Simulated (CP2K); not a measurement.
# PM6 run of [GePH4]− (SMILES [PH-][GeH3]), part 2 of 2

CP2K 2026.2. The steps go on from the part before.

### Step 3. The distorted shape at the same level

Input file molecule.inp:

```
&GLOBAL
  PROJECT molecule
  RUN_TYPE ENERGY
  PRINT_LEVEL MEDIUM
&END GLOBAL

&FORCE_EVAL
  METHOD QUICKSTEP
  &DFT
    CHARGE -1
    &QS
      METHOD PM6
      EPS_DEFAULT 1.0E-10
      &SE
        &COULOMB
          CUTOFF [angstrom] 50
          RC_RANGE [angstrom] 0
        &END COULOMB
        &EXCHANGE
          CUTOFF [angstrom] 50
          RC_RANGE [angstrom] 0
        &END EXCHANGE
      &END SE
    &END QS
    &POISSON
      PERIODIC NONE
      POISSON_SOLVER ANALYTIC
    &END POISSON
    &SCF
      SCF_GUESS ATOMIC
      EPS_SCF 1.0E-07
      MAX_SCF 150
      ADDED_MOS 4
      &DIAGONALIZATION
        ALGORITHM STANDARD
      &END DIAGONALIZATION
      &MIXING
        METHOD DIRECT_P_MIXING
        ALPHA 0.4
      &END MIXING
    &END SCF
    # extra output
    &PRINT
      &MOMENTS
        PERIODIC F
        REFERENCE COM
        MAX_MOMENT 1
      &END MOMENTS
      &MO ON
        ENERGIES T
        OCCUPATION_NUMBERS T
        NDIGITS 6
        &EACH
          QS_SCF 0
        &END EACH
        ADD_LAST NUMERIC
      &END MO
      &HIRSHFELD OFF
      &END HIRSHFELD
    &END PRINT
  &END DFT
  # structure
  &SUBSYS
    # box in angstrom
    &CELL
      ABC 18.4 19.5 18.1
      PERIODIC NONE
    &END CELL
    &COORD
      P      1.085523    -1.421647     0.437473
      Ge    -0.152997     0.327803    -0.120467
      H      0.108190    -2.000860     0.907060
      H     -1.324267     0.177453    -1.127507
      H      0.640003     1.449953    -0.802327
      H     -0.899597     1.145423     0.966723
    &END COORD
    &TOPOLOGY
      &CENTER_COORDINATES
      &END CENTER_COORDINATES
    &END TOPOLOGY
  &END SUBSYS
&END FORCE_EVAL
```

Run with:

```console
OMP_NUM_THREADS=1 cp2k.psmp -i molecule.inp > molecule.out 2>&1
```

Standard output:

```text
CP2K| version string:                                       CP2K version 2026.2
 CP2K| Input file name                                              molecule.inp

 GLOBAL| Basis set file name                                           BASIS_SET
 GLOBAL| Potential file name                                           POTENTIAL
 GLOBAL| Coordinate file name                                      __STD_INPUT__
 GLOBAL| Method name                                                        CP2K
 GLOBAL| Project name                                                   molecule
 GLOBAL| Run type                                                         ENERGY
 GLOBAL| FFT library                                                       FFTW3
 GLOBAL| Diagonalization library                                       ScaLAPACK
 GLOBAL| Global print level                                               MEDIUM
 GLOBAL| Total number of message passing processes                             1
 GLOBAL| Number of threads for this process                                    1
 GLOBAL| CPU model name                                                  UNKNOWN

 CELL| Volume [angstrom^3]:                                          6494.280000
 CELL| Vector a [angstrom]:      18.400     0.000     0.000   |a| =    18.400000
 CELL| Vector b [angstrom]:       0.000    19.500     0.000   |b| =    19.500000
 CELL| Vector c [angstrom]:       0.000     0.000    18.100   |c| =    18.100000
 CELL| Angle (b,c), alpha [degree]:                                    90.000000
 CELL| Angle (a,c), beta  [degree]:                                    90.000000
 CELL| Angle (a,b), gamma [degree]:                                    90.000000
 CELL| Numerically orthorhombic:                                             YES
 CELL| Periodicity                                                          NONE

 GENERATE|  Preliminary Number of Bonds generated:                             0
 GENERATE|  Achieved consistency in connectivity generation.

                                   2008 - 2015

 SEMIEMPIRICAL|                             Coulomb Integral cutoff/taper values
 SEMIEMPIRICAL| Cutoff [a.u.]                                             94.486
 SEMIEMPIRICAL| Taper  [a.u.]                                             94.486
 SEMIEMPIRICAL| Range  [a.u.]                                              0.000

 SEMIEMPIRICAL|                            Exchange Integral cutoff/taper values
 SEMIEMPIRICAL| Cutoff [a.u.]                                             94.486
 SEMIEMPIRICAL| Taper  [a.u.]                                             94.486
 SEMIEMPIRICAL| Range  [a.u.]                                              0.000

 ATOMIC KIND INFORMATION

  1. Atomic kind: P                                     Number of atoms:       1

     Orbital Basis Set                                         Phosphorus_STO-6G

       Number of orbital shell sets:                                           3
       Number of orbital shells:                                               3
       Number of primitive Cartesian functions:                               18
       Number of Cartesian basis functions:                                   10
       Number of spherical basis functions:                                    9
       Norm type:                                                              2

     AE Potential information for                                     Phosphorus
       Gaussian exponent of the core charge distribution:               1.779993
       Electronic configuration (s p d ...):                       2   3   0   0

  2. Atomic kind: Ge                                    Number of atoms:       1

     Orbital Basis Set                                          Germanium_STO-6G

       Number of orbital shell sets:                                           2
       Number of orbital shells:                                               2
       Number of primitive Cartesian functions:                               12
       Number of Cartesian basis functions:                                    4
       Number of spherical basis functions:                                    4
       Norm type:                                                              2

     AE Potential information for                                      Germanium
       Gaussian exponent of the core charge distribution:               1.343725
       Electronic configuration (s p d ...):                       2   2   0   0

  3. Atomic kind: H                                     Number of atoms:       4

     Orbital Basis Set                                           Hydrogen_STO-6G

       Number of orbital shell sets:                                           1
       Number of orbital shells:                                               1
       Number of primitive Cartesian functions:                                6
       Number of Cartesian basis functions:                                    1
       Number of spherical basis functions:                                    1
       Norm type:                                                              2

     AE Potential information for                                       Hydrogen
       Gaussian exponent of the core charge distribution:              12.500000
       Electronic configuration (s p d ...):                       1   0   0   0

 MOLECULE KIND INFORMATION

 All atoms are their own molecule, skipping detailed information

 TOTAL NUMBERS AND MAXIMUM NUMBERS

  Total number of            - Atomic kinds:                                   3
                             - Atoms:                                          6
                             - Shell sets:                                     9
                             - Shells:                                         9
                             - Primitive Cartesian functions:                 54
                             - Cartesian basis functions:                     18
                             - Spherical basis functions:                     17

  Maximum angular momentum of the orbital basis functions:                     2

 MODULE QUICKSTEP: ATOMIC COORDINATES IN ANGSTROM

   Atom Kind Element         X             Y             Z       Z(eff)     Mass
      1    1 P    15     10.404895      8.603807      9.567865   5.0000  30.9738
      2    2 Ge   32      9.166375     10.353257      9.009925   4.0000  72.6400
      3    3 H     1      9.427562      8.024594     10.037452   1.0000   1.0079
      4    3 H     1      7.995105     10.202907      8.002885   1.0000   1.0079
      5    3 H     1      9.959375     11.475407      8.328065   1.0000   1.0079
      6    3 H     1      8.419775     11.170877     10.097115   1.0000   1.0079

 SCF PARAMETERS         Density guess:                                    ATOMIC
                        --------------------------------------------------------
                        max_scf:                                             150
                        max_scf_history:                                       0
                        max_diis:                                              4
                        --------------------------------------------------------
                        eps_scf:                                        1.00E-07
                        eps_scf_history:                                0.00E+00
                        eps_diis:                                       1.00E-01
                        eps_eigval:                                     1.00E-05
                        --------------------------------------------------------
                        level_shift [a.u.]:                             0.000000
                        added MOs                                         4    0
                        --------------------------------------------------------
                        Mixing method:                           DIRECT_P_MIXING
                        --------------------------------------------------------
                        No outer SCF

 PW_GRID| Information for grid number                                          1
 PW_GRID| Cutoff [a.u.]                                                      1.0
 PW_GRID| spherical cutoff:                                                   NO
 PW_GRID|   Bounds   1             -7       7                Points:          15
 PW_GRID|   Bounds   2             -9       8                Points:          18
 PW_GRID|   Bounds   3             -7       7                Points:          15
 PW_GRID| Volume element (a.u.^3)   10.82         Volume (a.u.^3)     43825.5743
 PW_GRID| Grid span                                                    FULLSPACE

 POISSON| Solver                                                        ANALYTIC
 POISSON| Periodicity                                                       NONE

 Extrapolation method: initial_guess

 Number of electrons:                                                         14
 Number of occupied orbitals:                                                  7
 Number of molecular orbitals:                                                11

 Number of orbital functions:                                                 17
 Number of independent orbital functions:                                     17

 SCF WAVEFUNCTION OPTIMIZATION

  Step     Update method      Time    Convergence         Total energy    Change
  ------------------------------------------------------------------------------
     1 P_Mix/Diag. 0.40E+00    0.0     0.62123181        -5.9194238018 -5.92E+00
     2 P_Mix/Diag. 0.40E+00    0.0     0.59216602        -7.3114642873 -1.39E+00
     3 P_Mix/Diag. 0.40E+00    0.0     0.35650706        -8.3559778361 -1.04E+00
     4 P_Mix/Diag. 0.40E+00    0.0     0.21746274        -9.0500379466 -6.94E-01
     5 P_Mix/Diag. 0.40E+00    0.0     0.15656839        -9.4930970242 -4.43E-01
     6 P_Mix/Diag. 0.40E+00    0.0     0.11615945        -9.7696919603 -2.77E-01
     7 P_Mix/Diag. 0.40E+00    0.0     0.08570613        -9.9401496934 -1.70E-01
     8 DIIS/Diag.  0.65E-02    0.0     0.10017775       -10.0443957397 -1.04E-01
     9 P_Mix/Diag. 0.40E+00    0.0     0.00108926       -10.2055294522 -1.61E-01
    10 DIIS/Diag.  0.83E-04    0.0     0.00135953       -10.2055303445 -8.92E-07
    11 DIIS/Diag.  0.13E-03    0.0     0.00011245       -10.2055329623 -2.62E-06
    12 DIIS/Diag.  0.97E-04    0.0     0.00211633       -10.2055330465 -8.42E-08
    13 DIIS/Diag.  0.45E-03    0.0     0.00174494       -10.2055284487  4.60E-06
    14 DIIS/Diag.  0.16E-03    0.0     0.00099895       -10.2055326514 -4.20E-06
    15 DIIS/Diag.  0.15E-05    0.0     0.00000453       -10.2055332910 -6.40E-07
    16 DIIS/Diag.  0.48E-06    0.0     0.00000151       -10.2055332910 -2.81E-11
    17 DIIS/Diag.  0.18E-06    0.0     0.00000043       -10.2055332910 -2.30E-12
    18 DIIS/Diag.  0.13E-06    0.0     0.00000021       -10.2055332910 -3.45E-13
    19 DIIS/Diag.  0.10E-06    0.0     0.00000045       -10.2055332910 -1.14E-13
    20 DIIS/Diag.  0.51E-07    0.0     0.00000020       -10.2055332910 -1.51E-13
    21 DIIS/Diag.  0.69E-07    0.0     0.00000013       -10.2055332910  4.09E-14
    22 DIIS/Diag.  0.52E-07    0.0     0.00000009       -10.2055332910 -4.09E-14

  *** SCF run converged in    22 steps ***

  Core-core repulsion energy [eV]:                            355.81021588304708
  Core Hamiltonian energy [eV]:                              -458.32168327524312
  Two-electron integral energy [eV]:                         -350.39043290156030
  Electronic energy [eV]:                                    -633.51689972602333

  Total energy [eV]:                                         -277.70668384297619

  Atomic reference energy [eV]:                               277.52390163995091
  Heat of formation [kcal/mol]:                                -4.21505806964266

 MO| EIGENVALUES AND OCCUPATION NUMBERS
 MO|
 MO|  Index      Eigenvalue [a.u.]        Eigenvalue [eV]             Occupation
 MO|      1              -0.574170             -15.623957               2.000000
 MO|      2              -0.500314             -13.614246               2.000000
 MO|      3              -0.293712              -7.992305               2.000000
 MO|      4              -0.273071              -7.430648               2.000000
 MO|      5              -0.232937              -6.338544               2.000000
 MO|      6              -0.141303              -3.845063               2.000000
 MO|      7              -0.051851              -1.410938               2.000000
 MO|      8               0.243918               6.637347               0.000000
 MO|      9               0.244406               6.650619               0.000000
 MO|     10               0.281147               7.650393               0.000000
 MO|     11               0.296083               8.056833               0.000000
 MO| Sum:                                                              14.000000
 MO| E(Fermi):           -0.051851 a.u.         -1.410938 eV
 MO| Band gap:            0.295769 a.u.          8.048285 eV

 POPULATION ANALYSIS

  # Atom   Element   Kind        Atomic population                    Net charge
       1      P         1                 5.654741                     -0.654741
       2      Ge        2                 4.588149                     -0.588149
       3      H         3                 0.989903                      0.010097
       4      H         3                 0.936699                      0.063301
       5      H         3                 0.894008                      0.105992
       6      H         3                 0.936500                      0.063500
 # Total charge                          14.000000                     -1.000000

 SE_DIPOLE| Dipole type                                             non-periodic
 SE_DIPOLE| Moment [a.u.]           1.77572371      -1.77750518       0.46040094
 SE_DIPOLE| Moment [Debye]          4.51343904      -4.51796709       1.17022236
 SE_DIPOLE| Derivative [a.u.]       0.00000000       0.00000000       0.00000000

 ENERGY| Total FORCE_EVAL ( QS ) energy [hartree]            -10.205533291026127

 MEMORY| Estimated peak process memory [MiB]                                 138

 -------------------------------------------------------------------------------
 ----                             MULTIGRID INFO                            ----
 -------------------------------------------------------------------------------
 total grid count     :          1332              cutoff [a.u.]            1.00

 -------------------------------------------------------------------------------
 -                                                                             -
 -                                T I M I N G                                  -
 -                                                                             -
 -------------------------------------------------------------------------------
 SUBROUTINE                       CALLS  ASD         SELF TIME        TOTAL TIME
                                MAXIMUM       AVERAGE  MAXIMUM  AVERAGE  MAXIMUM
 CP2K                                 1  1.0    0.003    0.003    0.039    0.039
 qs_energies                          1  2.0    0.000    0.000    0.031    0.031
 scf_env_do_scf                       1  3.0    0.000    0.000    0.030    0.030
 scf_env_do_scf_inner_loop           22  4.0    0.001    0.001    0.030    0.030
 qs_scf_new_mos                      22  5.0    0.000    0.000    0.021    0.021
 calculate_dm_sparse                 22  6.0    0.000    0.000    0.013    0.013
 cp_dbcsr_plus_fm_fm_t               22  7.0    0.000    0.000    0.013    0.013
 dbcsr_multiply_generic              22  8.0    0.001    0.001    0.010    0.010
 qs_ks_update_qs_env                 22  5.0    0.000    0.000    0.006    0.006
 rebuild_ks_matrix                   22  6.0    0.000    0.000    0.006    0.006
 build_se_fock_matrix                22  7.0    0.000    0.000    0.006    0.006
 make_m2s                            44  9.0    0.000    0.000    0.005    0.005
 build_fock_matrix_coulomb           22  8.0    0.001    0.001    0.004    0.004
 qs_init_subsys                       1  2.0    0.001    0.001    0.003    0.003
 dbcsr_finalize                     387 10.2    0.001    0.001    0.003    0.003
 -------------------------------------------------------------------------------

 -------------------------------------------------------------------------------
```

Run time: 0.28 s. Hardware: 1 thread of Arm Neoverse V1, shared host.

### Step 4. Summary of results

The summary covers parts 1 to 2.

Level: PM6.

| quantity | value |
| --- | --- |
| first shape: total energy | -10.23486 Eh |
| first shape: HOMO energy | -1.39 eV |
| first shape: LUMO energy | 6.63 eV |
| first shape: HOMO–LUMO gap | 8.03 eV |
| first shape: heat of formation | -22.6 kcal/mol |
| distorted shape: total energy | -10.20553 Eh |
| distorted shape: HOMO energy | -1.41 eV |
| distorted shape: LUMO energy | 6.64 eV |
| distorted shape: HOMO–LUMO gap | 8.05 eV |
| distorted shape: heat of formation | -4.2 kcal/mol |
| energy change with the P1–H3 bond shortened from 1.366 to 1.229 Å | 0.798 eV |

**Reading.** With the P1–H3 bond shortened from 1.366 to 1.229 Å the energy rises by 0.80 eV (77.0 kJ/mol). The first shape isn't relaxed at this level, so the change isn't measured from a minimum.
